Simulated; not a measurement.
**C2H7NOSi: rigid torsion scan, by script**

Wanted for C2H7NOSi: a rigid torsion scan. SMILES: CO/C=N/[SiH3].

Program: an electronic-structure code, driven from Python. Level of theory: CAM-B3LYP/def2-SVP. These are calculated values, not measurements.

### Step 1. Starting point

Bond lengths: C1–O2 1.432 Å, O2–C3 1.355 Å, C3–N4 1.282 Å, N4–Si5 1.736 Å, C1–H6 1.094 Å, C1–H7 1.094 Å, C1–H8 1.094 Å, C3–H9 1.106 Å, Si5–H10 1.481 Å, Si5–H11 1.482 Å, Si5–H12 1.482 Å. Angles (14 of 17 angles, heavy atoms first): C1–O2–C3 116.1°, O2–C3–N4 123.0°, C3–N4–Si5 114.5°, O2–C1–H6 107.9°, O2–C1–H7 110.5°, O2–C1–H8 110.5°, O2–C3–H9 109.1°, N4–C3–H9 127.9°, N4–Si5–H10 109.4°, N4–Si5–H11 108.1°, N4–Si5–H12 108.1°, H6–C1–H7 108.4°, H6–C1–H8 108.4°, H7–C1–H8 111.0°.

The script holds or builds the structure itself.

### Step 2. The script

Input file torsion.py:

```python
"""Energy of C2H7NOSi as one group turns about a bond."""

import warnings

import dft
from ase import Atoms

warnings.simplefilter("ignore", dft.DeckWarning)

atoms = Atoms(["C", "O", "C", "N", "Si", "H", "H", "H", "H", "H", "H", "H"], positions=[
    (2.0234, 0.5947, -0.7414),
    (1.0322, -0.2329, -1.3598),
    (-0.113, -0.4155, -0.6582),
    (-0.3178, 0.1117, 0.4918),
    (-1.8602, -0.2668, 1.194),
    (2.8825, 0.6508, -1.4157),
    (1.6374, 1.6075, -0.5895),
    (2.3552, 0.1548, 0.2042),
    (-0.7927, -1.0678, -1.2373),
    (-1.9753, 0.3969, 2.5127),
    (-1.9553, -1.7391, 1.331),
    (-2.9163, 0.2057, 0.2684),
])

# relax first, so that the scan starts from a minimum
first = (
    dft.Crystal.molecule_from_ase(atoms).calculation()
    .basis(gaussian="def2-SVP")
    .functional("CAM-B3LYP")
    .relax(force_tolerance=0.02, max_steps=80)
)
atoms.positions = first.run().report["positions_ang"]

start = atoms.get_dihedral(3, 2, 1, 0)
energies = {}
for turn in range(0, 360, 30):
    turned = atoms.copy()
    turned.set_dihedral(3, 2, 1, 0, start + turn, indices=[0, 1, 5, 6, 7])
    base = (
        dft.Crystal.molecule_from_ase(turned).calculation()
        .basis(gaussian="def2-SVP")
        .functional("CAM-B3LYP")
    )
    energies[round((start + turn) % 360)] = base.run().report["free_energy_ev"]
floor = min(energies.values())
print("dihedral N3-C2-O1-C0 (deg)   E - E(min) (kcal/mol)")
for angle, e in sorted(energies.items()):
    print(f"{angle:8d} {23.060548 * (e - floor):14.3f}  " + "#" * int(30 * (e - floor) / max(max(energies.values()) - floor, 1e-9)))
```

### Step 3. The input behind the calls

The engine receives this input (first run):

```yaml
crystal:
  periodic: [false, false, false]
  atoms:
    - { symbol: C, position_ang: [2.0234, 0.5947, -0.7414] }
    - { symbol: O, position_ang: [1.0322, -0.2329, -1.3598] }
    - { symbol: C, position_ang: [-0.113, -0.4155, -0.6582] }
    - { symbol: "N", position_ang: [-0.3178, 0.1117, 0.4918] }
    - { symbol: Si, position_ang: [-1.8602, -0.2668, 1.194] }
    - { symbol: H, position_ang: [2.8825, 0.6508, -1.4157] }
    - { symbol: H, position_ang: [1.6374, 1.6075, -0.5895] }
    - { symbol: H, position_ang: [2.3552, 0.1548, 0.2042] }
    - { symbol: H, position_ang: [-0.7927, -1.0678, -1.2373] }
    - { symbol: H, position_ang: [-1.9753, 0.3969, 2.5127] }
    - { symbol: H, position_ang: [-1.9553, -1.7391, 1.331] }
    - { symbol: H, position_ang: [-2.9163, 0.2057, 0.2684] }
basis:
  gaussian:
    orbitals: def2-SVP
hamiltonian:
  xc: cam_b3lyp
relax:
  f_tol: 0.02
  max_steps: 80
```

### Step 4. Running it

Started as:

```sh
> python torsion.py
```

Log:

```text
dihedral N3-C2-O1-C0 (deg)   E - E(min) (kcal/mol)
       0          0.000
      30          3.708  ########
      60         10.416  ######################
      90         13.767  ##############################
     120         11.795  #########################
     150          8.298  ##################
     180          6.930  ###############
     210          8.341  ##################
     240         11.847  #########################
     270         13.766  #############################
     300         10.351  ######################
     330          3.638  #######
```

Wall time 96 s (1 thread of Arm Neoverse V1, shared host); peak memory 0.36 GiB.

### Step 5. The relaxation of run 0, step by step

Relaxation path:

```
step  E - E(step 1) (eV)  largest force component (eV/Å)
   1              0.0000                          1.6967
   2             -0.0909                          0.6663
   3             -0.1170                          0.3474
   4             -0.1316                          0.2877
   5             -0.1132                          0.9383
   6             -0.1403                          0.0997
   7             -0.1408                          0.0106
```

Step 1 is the start. Step 5 was tried and not accepted.

Before: Bond lengths: C1–O2 1.432 Å, O2–C3 1.355 Å, C3–N4 1.282 Å, N4–Si5 1.736 Å, C1–H6 1.094 Å, C1–H7 1.094 Å, C1–H8 1.094 Å, C3–H9 1.106 Å, Si5–H10 1.481 Å, Si5–H11 1.482 Å, Si5–H12 1.482 Å. Angles (14 of 17 angles, heavy atoms first): C1–O2–C3 116.1°, O2–C3–N4 123.0°, C3–N4–Si5 114.5°, O2–C1–H6 107.9°, O2–C1–H7 110.5°, O2–C1–H8 110.5°, O2–C3–H9 109.1°, N4–C3–H9 127.9°, N4–Si5–H10 109.4°, N4–Si5–H11 108.1°, N4–Si5–H12 108.1°, H6–C1–H7 108.4°, H6–C1–H8 108.4°, H7–C1–H8 111.0°.

After: Bond lengths: C1–O2 1.418 Å, O2–C3 1.331 Å, C3–N4 1.257 Å, N4–Si5 1.736 Å, C1–H6 1.096 Å, C1–H7 1.099 Å, C1–H8 1.100 Å, C3–H9 1.106 Å, Si5–H10 1.485 Å, Si5–H11 1.493 Å, Si5–H12 1.493 Å. Angles (14 of 17 angles, heavy atoms first): C1–O2–C3 116.8°, O2–C3–N4 124.1°, C3–N4–Si5 128.9°, O2–C1–H6 106.4°, O2–C1–H7 110.8°, O2–C1–H8 110.8°, O2–C3–H9 108.6°, N4–C3–H9 127.3°, N4–Si5–H10 109.0°, N4–Si5–H11 111.4°, N4–Si5–H12 111.4°, H6–C1–H7 110.5°, H6–C1–H8 110.5°, H7–C1–H8 108.0°.

Run 0 is this relaxation; the runs after it count from 1.

### Step 6. What each run gave

One row for each of the 12 runs:

```csv
run,turn (°),energy from run 1 (eV),SCF cycles,CPU time (s)
1,0,0.0000,17,3.7
2,30,0.1608,17,3.6
3,60,0.4517,17,3.7
4,90,0.5970,17,3.7
5,120,0.5115,17,3.7
6,150,0.3598,17,3.6
7,180,0.3005,17,3.7
8,210,0.3617,17,3.7
9,240,0.5138,17,3.7
10,270,0.5970,17,3.8
11,300,0.4488,17,3.9
12,330,0.1577,17,3.9
```

### Step 7. Summary of results

| quantity | value |
| --- | --- |
| runs compared | 12 |
| range of energy | 0.597 eV |
| lowest point, turn (°) | 0 |

What this shows: The lowest point lies at a turn of 0°, the highest 0.597 eV (57.6 kJ/mol) above it at 90°. The grid can miss the true lowest and highest points, and the rest of the molecule is held rigid. Run 0: The relaxation took 5 moves; the largest shift is 0.271 Å, of atom 9 (H). The scan is rigid and the energies are electronic, in a modest basis. With rigid groups the curve can differ much from the relaxed path, the start wasn't checked as a minimum of this torsion, and equivalent turns needn't return to the same energy.
